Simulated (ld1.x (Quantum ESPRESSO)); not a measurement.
**A TM potential for tantalum, from input to tests**

Do these settings give a usable potential? It is generated, then checked for transferability, scattering, ghosts and hardness.

Method: ld1.x (Quantum ESPRESSO) 7.5, LDA (PW92), scalar-relativistic.

## 1. The design

Typed settings, in words:

* element: tantalum (Ta, Z = 73)
* type: norm-conserving Troullier–Martins (Kleinman–Bylander form)
* frozen core: [Xe] 4f14
* valence charge: 5
* reference configuration: 5d3 6s0.5 6p0 (charge +1.5)
* partial waves: 6s (bound): rc 2.35 bohr; 6p (bound, empty): rc 2.80 bohr; 5d (bound): rc 2.55 bohr
* local potential: all-electron potential smoothed inside 2.10 bohr (lloc = -1)
* core correction: not asked for

An earlier all-electron run gives the scale for the radii.

All-electron outer shells of the reference configuration (LDA (PW92), scalar-relativistic, ld1.x):

| shell | level (eV) | outermost node (bohr) | outermost maximum (bohr) |
| --- | --- | --- | --- |
| 4f | -36.31 | – | 0.44 |
| 6s | -15.29 | 1.32 | 2.61 |
| 5d | -14.60 | 0.65 | 1.56 |
| 6p | -9.70 | 1.57 | 3.31 |
| 5f | -2.42 | 0.98 | 6.75 |

## 2. Generation

Ta.in reads:

```
 &input
   title='Ta', zed=73., rel=1, dft='PW', iswitch=3,
   config='[Xe] 4f14 5d3 6s0.5 6p0',
   nld=3, rlderiv=3.05, eminld=-3.0, emaxld=5.0, deld=0.02
 /
 &inputp
   pseudotype=2, tm=.true., lloc=-1, rcloc=2.10,
   nlcc=.false.,
   file_pseudopw='Ta.UPF', file_wfcaegen='ae.wfc', file_wfcncgen='nc.wfc', file_beta='beta', file_chi='chi'
 /
3
6S  1  0   0.50   0.00  2.35  2.35  0.0
6P  2  1   0.00   0.00  2.80  2.80  0.0
5D  3  2   3.00   0.00  2.55  2.55  0.0
 &test
   configts(1)='5d3 6s0.5 6p0'
 /
```

Run with:

```console
$ ld1.x < Ta.in > Ta.out
```

What the program wrote to Ta.out (without the banner and most projector matrices):

```text
     Program LD1 v.7.5
     --------------------------- All-electron run ----------------------------

     Ta
     scalar relativistic calculation

     atomic number is 73.00
     dft =PW   lsd =0 sic =0 latt =0  beta=0.20 tr2=1.0E-14
     Exchange-correlation= PW
                           (   1   4   0   0   0   0   0)
     mesh =1273 r(mesh) = 100.43799 a.u. xmin = -7.00 dx = 0.01250
     1 Ry =  13.60569312 eV, c = 137.03599908

     n l     nl                  e(Ry)          e(Ha)          e(eV)
     1 0     1S 1( 2.00)     -4948.3828     -2474.1914    -67326.1783
     2 0     2S 1( 2.00)      -850.9613      -425.4807    -11577.9189
     2 1     2P 1( 6.00)      -746.1028      -373.0514    -10151.2461
     3 0     3S 1( 2.00)      -195.5469       -97.7735     -2660.5512
     3 1     3P 1( 6.00)      -164.3646       -82.1823     -2236.2947
     4 0     4S 1( 2.00)       -40.4856       -20.2428      -550.8346
     4 1     4P 1( 6.00)       -30.2522       -15.1261      -411.6018
     3 2     3D 1(10.00)      -127.9207       -63.9603     -1740.4493
     5 0     5S 1( 2.00)        -6.2155        -3.1077       -84.5661
     5 1     5P 1( 6.00)        -3.7435        -1.8717       -50.9325
     4 2     4D 1(10.00)       -17.1539        -8.5769      -233.3906
     4 3     4F 1(14.00)        -2.6690        -1.3345       -36.3131
     5 2     5D 1( 3.00)        -1.0731        -0.5366       -14.6005
     6 0     6S 1( 0.50)        -1.1238        -0.5619       -15.2902
     6 1     6P 1( 0.00)        -0.7128        -0.3564        -9.6982

     final scf error:  5.2E-15 reached in  36 iterations

     Etot =  -31189.548385 Ry,  -15594.774193 Ha, -424355.423973 eV

     Ekin =   34265.934192 Ry,   17132.967096 Ha,  466211.785183 eV
     Encl =  -76992.055173 Ry,  -38496.027587 Ha,-1047530.275596 eV
     Eh   =   12147.763308 Ry,    6073.881654 Ha,  165278.739704 eV
     Exc  =    -611.190712 Ry,    -305.595356 Ha,   -8315.673265 eV

     normalization and overlap integrals

     s(1S/1S) =  1.000000  <r> =   0.0187  <r2> =    0.0005  r(max) =   0.0116
     s(2S/2S) =  1.000000  <r> =   0.0790  <r2> =    0.0074  r(max) =   0.0670
     s(2P/2P) =  1.000000  <r> =   0.0706  <r2> =    0.0061  r(max) =   0.0549
     s(3S/3S) =  1.000000  <r> =   0.2050  <r2> =    0.0480  r(max) =   0.1891
     s(3P/3P) =  1.000000  <r> =   0.2050  <r2> =    0.0487  r(max) =   0.1868
     s(4S/4S) =  1.000000  <r> =   0.4590  <r2> =    0.2379  r(max) =   0.4315
     s(4P/4P) =  1.000000  <r> =   0.4880  <r2> =    0.2710  r(max) =   0.4480
     s(3D/3D) =  1.000000  <r> =   0.1857  <r2> =    0.0404  r(max) =   0.1510
     s(5S/5S) =  1.000000  <r> =   1.0995  <r2> =    1.3599  r(max) =   0.9847
     s(5P/5P) =  1.000000  <r> =   1.2926  <r2> =    1.8974  r(max) =   1.1298
     s(4D/4D) =  1.000000  <r> =   0.5233  <r2> =    0.3177  r(max) =   0.4593
     s(4F/4F) =  1.000000  <r> =   0.6392  <r2> =    0.5204  r(max) =   0.4424
     s(5D/5D) =  1.000000  <r> =   2.0401  <r2> =    4.9331  r(max) =   1.5637
     s(6S/6S) =  1.000000  <r> =   2.9523  <r2> =    9.7794  r(max) =   2.6105
     s(6P/6P) =  1.000000  <r> =   3.7511  <r2> =   15.8170  r(max) =   3.3103

     ------------------------ End of All-electron run ------------------------

     --------------------- Generating NC pseudopotential ---------------------

      Generating local potential from pseudized AE potential:
      Matching radius rcloc =   2.1000

      Local pseudo, rcloc= 2.085 Estimated cut-off energy=     5.45 Ry

      Wfc   6S  rcut= 2.362  Using Troullier-Martins method

      Wfc   6P  rcut= 2.814  Using Troullier-Martins method

      Wfc   5D  rcut= 2.546  Using Troullier-Martins method

     ------------------- End of pseudopotential generation -------------------

     [... the all-electron block is printed once more ...]


     Computing logarithmic derivative in   3.05204
     Computing logarithmic derivative in   3.05204
     Computing the partial wave expansion
     R is outside the sphere for l=    0 j= 0.00
     R is outside the sphere for l=    1 j= 0.00
     R is outside the sphere for l=    2 j= 0.00

     ---------------------- Testing the pseudopotential ----------------------

     Ta
     scalar relativistic calculation

     atomic number is 73.00   valence charge is  5.00
     dft =PW   lsd =0 sic =0 latt =0  beta=0.20 tr2=1.0E-14
     mesh =1273 r(mesh) = 100.43799 xmin = -7.00 dx = 0.01250

     n l     nl             e AE (Ry)        e PS (Ry)    De AE-PS (Ry)
     3 2     5D   1( 3.00)       -1.07312       -1.07312        0.00000
     1 0     6S   1( 0.50)       -1.12381       -1.12381        0.00000
     2 1     6P   1( 0.00)       -0.71280       -0.71280       -0.00000

     eps = 2.4E-15  iter =  4

     Etot =  -31189.548385 Ry,  -15594.774193 Ha, -424355.423973 eV
     Etotps =    -8.328612 Ry,      -4.164306 Ha,    -113.316544 eV

     Ekin =       9.157008 Ry,       4.578504 Ha,     124.587446 eV
     Encl =     -20.086394 Ry,     -10.043197 Ha,    -273.289316 eV
     Ehrt =       5.100937 Ry,       2.550469 Ha,      69.401788 eV
     Ecxc =      -1.822221 Ry,      -0.911110 Ha,     -24.792579 eV
     Epseu=      -0.677943 Ry,      -0.338971 Ha,      -9.223882 eV

     ---------------------- End of pseudopotential test ----------------------
```

Wall time 2.5 s (1 thread of Neoverse-V1, shared host). (Generation and the later configuration tests together.)

All-electron and pseudo partial waves u(r) = r·R(r), from the program's wave files:

```csv
r (bohr),6p AE,6p PS,5d AE,5d PS
0.140,-0.1111,0.0026,0.1949,0.0029
0.280,0.0860,0.0102,-0.1856,0.0226
0.420,0.1554,0.0225,-0.3173,0.0712
0.560,0.0149,0.0389,-0.1560,0.1527
0.700,-0.1481,0.0585,0.0917,0.2621
0.840,-0.2509,0.0806,0.3198,0.3864
0.980,-0.2830,0.1044,0.4955,0.5089
1.120,-0.2587,0.1294,0.6170,0.6140
1.260,-0.1969,0.1553,0.6926,0.6913
1.400,-0.1136,0.1826,0.7327,0.7374
1.540,-0.0206,0.2116,0.7465,0.7547
1.680,0.0740,0.2432,0.7415,0.7496
1.820,0.1649,0.2781,0.7233,0.7291
1.960,0.2489,0.3170,0.6962,0.6992
2.100,0.3240,0.3596,0.6633,0.6644
2.240,0.3894,0.4046,0.6268,0.6271
2.380,0.4449,0.4497,0.5886,0.5886
2.520,0.4907,0.4916,0.5496,0.5496
2.660,0.5272,0.5272,0.5109,0.5109
2.800,0.5549,0.5549,0.4731,0.4731
2.940,0.5748,0.5748,0.4365,0.4365
3.080,0.5874,0.5874,0.4014,0.4014
3.220,0.5936,0.5936,0.3682,0.3682
3.360,0.5942,0.5942,0.3368,0.3368
3.500,0.5899,0.5899,0.3073,0.3073
3.640,0.5814,0.5814,0.2798,0.2798
```

(Continued in part 2 of 2.)
